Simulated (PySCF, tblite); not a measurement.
**C4H14GeSSi: geometry, infrared bands and NMR shifts**

Wanted: the infrared bands and NMR shifts of C4H14GeSSi (`C[S][GeH2][CH2]CC[SiH3]`), by calculation.

Programs: tblite 0.8.0 and PySCF 2.14.0, with density-fitted response routines of our own. Each step states its level of theory. These are calculated values for one molecule in the gas phase, unless marked as measured. Atoms are numbered from 0 throughout.

### 1 The starting structure

21 atoms, charge 0, multiplicity 1; geometry from: force field or distance geometry start.

Bonds of the start (Å): C0–S1 1.82, S1–Ge2 2.24, Ge2–C3 1.93, C3–C4 1.50, C4–C5 1.52, C5–Si6 1.89, C0–H7 1.11, C0–H8 1.11, C0–H9 1.12, Ge2–H10 1.55, Ge2–H11 1.56, C3–H12 1.14, C3–H13 1.12, C4–H14 1.13, C4–H15 1.11, C5–H16 1.09, C5–H17 1.12, Si6–H18 1.48, Si6–H19 1.47, Si6–H20 1.45.

### 2 Optimising the geometry with GFN2-xTB

Job settings and geometry (Å):

```
{"job": {"kind": "relax", "xc": "GFN2-xTB", "basis": "xTB"}, "charge": 0, "multiplicity": 1}
C     -4.448600     0.257600     0.084300
S     -3.219500    -0.990000    -0.404300
Ge    -1.186100    -0.101700    -0.073100
C      0.202900    -1.439500    -0.166700
C      1.446200    -0.831900     0.414400
C      1.799400     0.377400    -0.436400
Si     3.371100     1.078700     0.351200
H     -3.984100     0.941400     0.820400
H     -4.744300     0.807200    -0.832300
H     -5.310400    -0.314100     0.525800
H     -1.077100     0.602700     1.300400
H     -0.887100     0.958800    -1.173500
H     -0.102500    -2.381400     0.396900
H      0.320000    -1.693900    -1.248500
H      1.213900    -0.448700     1.449800
H      2.309700    -1.523100     0.435600
H      1.020400     1.140400    -0.456800
H      2.039200    -0.007200    -1.456200
H      4.180200    -0.096900     0.730400
H      2.967700     1.724500     1.608300
H      4.080200     1.956900    -0.560700
```

Started as:

```sh
OMP_NUM_THREADS=1 python probes_run.py task.json out
```

The driver reads the jobs from task.json and runs them one after another.

Output:

```text
step      E/eV     max force
  0    -614.77263    1.919
  1    -614.93263    0.690
  2    -615.00469    0.717
  3    -615.04768    0.671
  4    -615.08741    0.361
  5    -615.10855    0.386
  6    -615.13515    0.482
  7    -615.16615    0.625
  8    -615.19701    0.463
  9    -615.22074    0.341
 10    -615.24058    0.277
 11    -615.25705    0.391
 12    -615.26969    0.378
 13    -615.27919    0.231
 14    -615.28675    0.202
 15    -615.29327    0.163
 16    -615.29902    0.195
 17    -615.30329    0.143
 18    -615.30603    0.125
 19    -615.30797    0.095
 20    -615.30963    0.116
 21    -615.31123    0.101
 22    -615.31285    0.117
 23    -615.31436    0.088
 24    -615.31555    0.063
 25    -615.31642    0.055
 26    -615.31711    0.065
 27    -615.31780    0.060
 28    -615.31854    0.061
 29    -615.31927    0.055
 30    -615.31994    0.069
 31    -615.32061    0.076
 32    -615.32133    0.070
 33    -615.32212    0.068
 34    -615.32293    0.075
 35    -615.32369    0.073
 36    -615.32435    0.056
 37    -615.32497    0.055
 38    -615.32565    0.079
 39    -615.32647    0.083
 40    -615.32735    0.084
 41    -615.32821    0.074
 42    -615.32914    0.083
 43    -615.33033    0.134
 44    -615.33190    0.156
 45    -615.33370    0.127
 46    -615.33520    0.071
 47    -615.33606    0.055
 48    -615.33657    0.047
 49    -615.33709    0.050
 50    -615.33774    0.063
 51    -615.33836    0.054
 52    -615.33896    0.074
 53    -615.33952    0.056
 54    -615.34027    0.038
 55    -615.34059    0.043
 56    -615.34122    0.050
 57    -615.34160    0.045
 58    -615.34190    0.040
 59    -615.34206    0.029
 60    -615.34219    0.028
 61    -615.34232    0.026
 62    -615.34246    0.021
 63    -615.34258    0.022
 64    -615.34266    0.019
 65    -615.34273    0.020
 66    -615.34282    0.024
 67    -615.34292    0.024
 68    -615.34304    0.025
 69    -615.34316    0.026
 70    -615.34329    0.024
 71    -615.34344    0.032
 72    -615.34362    0.038
 73    -615.34378    0.033
 74    -615.34390    0.023
 75    -615.34398    0.022
 76    -615.34406    0.020
 77    -615.34416    0.032
 78    -615.34428    0.038
 79    -615.34439    0.027
 80    -615.34446    0.018
 81    -615.34450    0.017
 82    -615.34454    0.021
 83    -615.34459    0.023
 84    -615.34465    0.017
 85    -615.34469    0.018
 86    -615.34473    0.016
 87    -615.34478    0.024
 88    -615.34485    0.025
 89    -615.34491    0.016
 90    -615.34494    0.015
 91    -615.34497    0.014
 92    -615.34501    0.018
 93    -615.34506    0.021
 94    -615.34513    0.021
 95    -615.34518    0.016
 96    -615.34522    0.016
 97    -615.34526    0.016
 98    -615.34533    0.022
 99    -615.34542    0.026
100    -615.34554    0.029
101    -615.34565    0.023
102    -615.34574    0.021
103    -615.34582    0.021
104    -615.34588    0.015
105    -615.34592    0.013
106    -615.34595    0.015
107    -615.34598    0.017
108    -615.34603    0.024
109    -615.34608    0.025
110    -615.34612    0.016
111    -615.34615    0.011
112    -615.34618    0.014
113    -615.34621    0.019
114    -615.34626    0.022
115    -615.34631    0.016
116    -615.34635    0.012
117    -615.34639    0.017
118    -615.34645    0.026
119    -615.34652    0.027
120    -615.34658    0.017
121    -615.34663    0.015
122    -615.34666    0.017
123    -615.34670    0.022
124    -615.34675    0.025
125    -615.34680    0.019
126    -615.34684    0.014
127    -615.34687    0.013
128    -615.34690    0.015
129    -615.34693    0.016
130    -615.34696    0.012
131    -615.34699    0.010
132    -615.34702    0.014
133    -615.34703    0.015
134    -615.34705    0.011
135    -615.34706    0.008
```

Relaxation path: (not every step is listed)

| step | energy from step 0 (eV) | largest force (eV/Å) |
| --- | --- | --- |
| 0 | 0.0000 | 1.9189 |
| 1 | -0.1600 | 0.6903 |
| 2 | -0.2321 | 0.7174 |
| 3 | -0.2750 | 0.6710 |
| 4 | -0.3148 | 0.3607 |
| 5 | -0.3359 | 0.3857 |
| 6 | -0.3625 | 0.4824 |
| 7 | -0.3935 | 0.6253 |
| 8 | -0.4244 | 0.4632 |
| 20 | -0.5370 | 0.1156 |
| 32 | -0.5487 | 0.0697 |
| 44 | -0.5593 | 0.1564 |
| 56 | -0.5686 | 0.0502 |
| 68 | -0.5704 | 0.0249 |
| 80 | -0.5718 | 0.0184 |
| 92 | -0.5724 | 0.0175 |
| 104 | -0.5732 | 0.0154 |
| 116 | -0.5737 | 0.0122 |
| 128 | -0.5743 | 0.0153 |
| 130 | -0.5743 | 0.0124 |
| 131 | -0.5744 | 0.0103 |
| 132 | -0.5744 | 0.0143 |
| 133 | -0.5744 | 0.0146 |
| 134 | -0.5744 | 0.0106 |
| 135 | -0.5744 | 0.0084 |

Close pairs (by a distance rule), those that changed most:

| bond | before (Å) | after (Å) | change (Å) |
| --- | --- | --- | --- |
| Ge2–C3 | 1.931 | 1.987 | +0.056 |
| C3–H12 | 1.139 | 1.092 | -0.047 |
| C0–H9 | 1.124 | 1.085 | -0.040 |
| C4–H14 | 1.128 | 1.093 | -0.035 |
| Ge2–H11 | 1.557 | 1.523 | -0.034 |
| C3–H13 | 1.117 | 1.092 | -0.025 |
| S1–Ge2 | 2.244 | 2.218 | -0.025 |
| Ge2–H10 | 1.547 | 1.523 | -0.025 |

The end geometry stands in the next job.

### 3 Harmonic vibrations with GFN2-xTB

Job settings and geometry (Å):

```
{"job": {"kind": "ir", "xc": "GFN2-xTB", "basis": "xTB"}, "charge": 0, "multiplicity": 1}
C     -4.446380     0.217365     0.055596
S     -3.291911    -1.195542     0.054350
Ge    -1.373022    -0.092987    -0.098066
C      0.133747    -1.386913    -0.146056
C      1.429195    -0.837113     0.439989
C      1.948953     0.367464    -0.334435
Si     3.579066     1.057143     0.359037
H     -4.256108     0.851329     0.916919
H     -4.338375     0.784864    -0.864352
H     -5.444015    -0.203841     0.117870
H     -1.286327     0.864526     1.082993
H     -1.459178     0.813855    -1.318581
H     -0.175457    -2.279098     0.403303
H      0.293167    -1.690809    -1.182739
H      1.258320    -0.550723     1.481104
H      2.185291    -1.627637     0.438187
H      1.182817     1.148917    -0.316562
H      2.076747     0.086967    -1.382283
H      4.601240     0.008965     0.318141
H      3.371879     1.485874     1.743706
H      4.001430     2.194336    -0.459187
```

Output:

```text
mode    cm-1     km/mol
  1      23.0      0.28
  2      46.9      2.81
  3      50.0      2.85
  4      68.7      0.32
  5      99.9      0.28
  6     106.0      0.03
  7     127.2      0.20
  8     173.7      1.26
  9     197.7      0.41
 10     200.4      0.34
 11     370.8      5.48
 12     387.5     46.09
 13     416.6     55.72
 14     511.8     41.37
 15     535.8     51.83
 16     555.5     26.14
 17     590.9     11.58
 18     660.6    460.58
 19     713.8      4.08
 20     721.1     68.26
 21     744.6      0.20
 22     781.3    308.89
 23     784.7    250.41
 24     788.1    187.89
 25     818.6    116.06
 26     844.7    243.05
 27     928.4     37.80
 28     944.5      0.16
 29     952.3     11.67
 30     994.0     12.44
 31    1062.5      1.64
 32    1110.7     21.62
 33    1158.2     11.67
 34    1249.6      7.12
 35    1250.1      9.95
 36    1286.1      0.20
 37    1319.7      2.15
 38    1350.5     10.88
 39    1448.5      4.09
 40    1449.1      1.16
 41    1455.0      8.36
 42    1477.0      0.63
 43    1494.6      0.47
 44    1809.4    239.69
 45    1868.2    517.93
 46    2257.2    368.60
 47    2261.8    238.96
 48    2269.9    285.43
 49    2930.8     20.01
 50    2943.6     25.76
 51    2945.6    102.60
 52    2957.6     35.53
 53    2962.4     29.33
 54    2968.9     62.93
 55    3016.6      4.96
 56    3020.7     10.53
 57    3058.0      3.99
```

Which atoms move in the most intense modes:

```
cm⁻¹  km/mol                         atoms
 661   460.6            H10 56 %, H11 34 %
 781   308.9  H20 31 %, H18 30 %, H19 23 %
 785   250.4  H20 39 %, H19 26 %, H18 15 %
 845   243.1            H11 49 %, H10 47 %
1809   239.7            H11 52 %, H10 47 %
1868   517.9            H10 51 %, H11 47 %
2257   368.6            H18 84 %, H19 11 %
2270   285.4                      H20 96 %
```

### 4 Shielding tensors: PBE0/pcSseg-1

Settings changed since step 3:

```diff
@@ -1,2 +1,2 @@
-{"job": {"kind": "ir", "xc": "GFN2-xTB", "basis": "xTB"}, "charge": 0, "multiplicity": 1}
+{"job": {"kind": "nmr", "xc": "PBE0", "basis": "pcSseg-1"}, "charge": 0, "multiplicity": 1}
 C     -4.446380     0.217365     0.055596
```

Method: GIAO PBE0/pcSseg-1 NMR shielding, non-relativistic, gas phase.

Output:

```text
coarse grid: 75472 points
cycle   1  E = -2924.4727072617  dE = -3.961e-01  |g| = 9.337e-01  |ddm| = 4.045e+00
cycle   2  E = -2924.4308048366  dE =  4.190e-02  |g| = 9.983e-01  |ddm| = 1.204e+00
cycle   3  E = -2924.5560439799  dE = -1.252e-01  |g| = 9.786e-02  |ddm| = 7.857e-01
cycle   4  E = -2924.5579644766  dE = -1.920e-03  |g| = 2.665e-02  |ddm| = 1.253e-01
cycle   5  E = -2924.5581534880  dE = -1.890e-04  |g| = 5.422e-03  |ddm| = 3.114e-02
cycle   6  E = -2924.5581593629  dE = -5.875e-06  |g| = 1.859e-03  |ddm| = 6.435e-03
final grid: 156752 points
cycle   7  E = -2924.5581336263  dE =  4.886e-07  |g| = 2.359e-03  |ddm| = 5.268e-03
cycle   8  E = -2924.5581324438  dE =  1.183e-06  |g| = 3.234e-03  |ddm| = 6.105e-03
cycle   9  E = -2924.5581351852  dE = -2.741e-06  |g| = 1.929e-04  |ddm| = 3.349e-03
cycle  10  E = -2924.5581351934  dE = -8.152e-09  |g| = 2.420e-05  |ddm| = 2.007e-04
cycle  11  E = -2924.5581351935  dE = -1.146e-10  |g| = 3.761e-06  |ddm| = 2.580e-05
converged SCF energy = -2924.5581351935

GIAO shielding tensors (ppm)
atom      isotropic    diamagn.    paramagn.     s11        s22        s33       span
  0 C      170.516     249.972     -79.456    159.340    161.484    190.722     31.382
  1 S      716.566    1059.328    -342.762    594.646    634.353    920.699    326.053
  2 Ge    1388.440    2759.042   -1370.602   1289.120   1331.974   1544.225    255.105
  3 C      164.422     251.264     -86.841    145.265    158.832    189.170     43.905
  4 C      158.895     249.999     -91.104    149.902    156.732    170.051     20.150
  5 C      172.623     253.615     -80.992    163.725    165.796    188.349     24.624
  6 Si     420.008     878.877    -458.869    391.986    399.501    468.536     76.550
  7 H       29.698      29.835      -0.137     23.747     27.862     37.484     13.738
  8 H       29.722      29.609       0.113     23.835     27.818     37.512     13.677
  9 H       29.628      26.916       2.713     23.545     26.277     39.062     15.517
 10 H       27.063      31.867      -4.805     19.715     24.283     37.190     17.475
 11 H       26.754      31.664      -4.909     19.364     23.747     37.152     17.788
 12 H       30.136      31.720      -1.585     23.218     30.515     36.674     13.456
 13 H       30.264      32.481      -2.217     25.229     29.752     35.810     10.581
 14 H       30.182      33.614      -3.432     25.092     30.701     34.754      9.662
 15 H       29.870      31.819      -1.949     23.519     29.670     36.421     12.902
 16 H       31.186      34.264      -3.078     24.715     32.880     35.964     11.250
 17 H       31.097      32.476      -1.379     26.236     30.761     36.294     10.058
 18 H       27.965      27.937       0.029     24.427     26.159     33.310      8.882
 19 H       27.978      28.192      -0.214     24.333     26.676     32.924      8.591
 20 H       27.798      27.708       0.089     24.201     25.501     33.691      9.490
```

Wall time 95 s (1 thread of Arm Neoverse N1, shared host); peak memory 1.1 GiB.

The references, computed at this level on geometries of the same kind, shield at (ppm): 1H TMS 31.72, 13C TMS 186.9, 29Si TMS 349.2, 33S CS2 504, 73Ge GeMe4 1331. Their shielding less the atom's gives the shift. The references are single molecules in the gas phase. Atoms listed in one row are averaged.

| atoms | environment | σ (ppm) | δ (ppm) |
| --- | --- | --- | --- |
| C4 | sp3 CH2 | 158.9 | 28.0 |
| C3 | sp3 CH2 bonded to Ge | 164.4 | 22.5 |
| C0 | methyl carbon bonded to S | 170.5 | 16.4 |
| C5 | sp3 CH2 bonded to Si | 172.6 | 14.3 |
| H10, H11 | hydrogen on a germanium bonded to C, S | 26.91 | 4.81 |
| H18, H19, H20 | hydrogen on a silicon bonded to C | 27.91 | 3.80 |
| H7, H8, H9 | hydrogen on a methyl carbon bonded to S | 29.68 | 2.03 |
| H14, H15 | hydrogen on an sp3 CH2 | 30.03 | 1.69 |
| H12, H13 | hydrogen on an sp3 CH2 bonded to Ge | 30.20 | 1.52 |
| H16, H17 | hydrogen on an sp3 CH2 bonded to Si | 31.14 | 0.58 |
| S1 | sulfur bonded to C, Ge | 717 | -213 |
| Ge2 | germanium bonded to C, S, 2 H | 1388 | -57 |
| Si6 | silicon bonded to C, 3 H | 420.0 | -70.8 |

Charges from the same density, by scheme (e):

| atoms | Mulliken | IAO | Hirshfeld | ESP fit |
| --- | --- | --- | --- | --- |
| C0 | -0.38 | -0.49 | -0.12 | -0.45 |
| S1 | -0.25 | -0.17 | -0.12 | -0.25 |
| Ge2 | 0.29 | 0.55 | 0.31 | 0.27 |
| C3 | -0.45 | -0.48 | -0.14 | -0.37 |
| C4 | -0.24 | -0.24 | -0.07 | 0.07 |
| C5 | -0.55 | -0.53 | -0.15 | -0.17 |
| Si6 | 0.51 | 0.60 | 0.32 | 0.32 |

Mayer bond orders: C0–S1 0.98, S1–Ge2 1.02, Ge2–C3 0.96, C3–C4 1.04, C4–C5 1.02, C5–Si6 0.92.

Orbitals, density, ELF and potential are computed afterwards from the orbital file.

Frontier orbitals at PBE0/pcSseg-1, with the share of their density that lies nearest to each atom:

```
orbital  energy (eV)                                          lies on
   HOMO        -6.63                                          S1 80 %
   LUMO         0.24  S1 19 %; Ge2 13 %; H10, H11, H16 about 9 % each
```

ELF in a plane through or near 10 of the atoms.

Ten even steps from ' ' (0.00) to '@' (1.00):
```
                                                        
                                                        
                                                        
            ..                                          
          --**++..                                      
          ++%%##--                                      
          ==%%**--::  **%%    ::::      ::::..          
          ::--::  ==--%%@@....++++::  ..++**::..        
        ..**::%%++%%**####  ::::::::  ..++::**@@##      
        **@@@@....@@**++::  ::--++..----**++@@@@@@..    
      ..@@@@@@@@--==##%%==::++--**::%%==%%**%%@@@@      
        @@@@@@%%  ..**..++##%%--..++##++::==::%%**      
        --@@@@..  ##@@++%%==++**::==++++--**            
          --::  ..@@@@%%++++%%++  ..**##%%##..          
                ..@@@@++  ##@@%%    --####++..          
                  **##    **@@%%    ..--==::            
                          ..++::                        
                                                        
                                                        
                                                        
```
The map spans 16.1 Å across and 9.7 Å up, centred on the molecule. Atoms in the plane (x, y in Å): C0 (4.4, 0.5), S1 (3.4, -1.0), Ge2 (1.4, 0.0), C3 (0.0, -1.4), C4 (-1.4, -0.9), Si6 (-3.6, 0.9), H9 (5.4, 0.1), H12 (0.3, -2.3), H15 (-2.1, -1.7), H18 (-4.6, -0.3).

On the surface of density 0.002 e/bohr³ the electrostatic potential runs from -1.08 V near S1 to 0.87 V near H20.

### 5 What came out

```
                                                              quantity                                   value
                             strongest single infrared mode (GFN2-xTB)                   1868 cm⁻¹, 518 km/mol
                                          zero-point energy (GFN2-xTB)                           99.4 kcal/mol
                                13C shifts against TMS (PBE0/pcSseg-1)              28.0, 22.5, 16.4, 14.3 ppm
1H shifts against TMS (PBE0/pcSseg-1, means over atoms taken as alike)  4.81, 3.80, 2.03, 1.69, 1.52, 0.58 ppm
                                33S shifts against CS2 (PBE0/pcSseg-1)                                -213 ppm
                             73Ge shifts against GeMe4 (PBE0/pcSseg-1)                                 -57 ppm
                               29Si shifts against TMS (PBE0/pcSseg-1)                               -70.8 ppm
                                 surface potential, least and greatest                      -1.08 V and 0.87 V
```

**Reading.** Relaxing lowered the energy by 0.574 eV in 135 steps; the close pair that moved most is Ge2–C3, from 1.931 to 1.987 Å. No mode is imaginary among the 57: a minimum at this level. The strongest single mode, at 1868 cm⁻¹, moves mainly H10 and H11. GFN2-xTB is a fitted tight-binding method: band positions and strengths are rough. Its intensities can rank the bands wrongly. At PBE0/pcSseg-1: The largest span, 326 ppm, is at S1, where the paramagnetic term is -343 ppm. Spin-orbit coupling is left out, which matters for shieldings and couplings at and beside the heavy atoms.
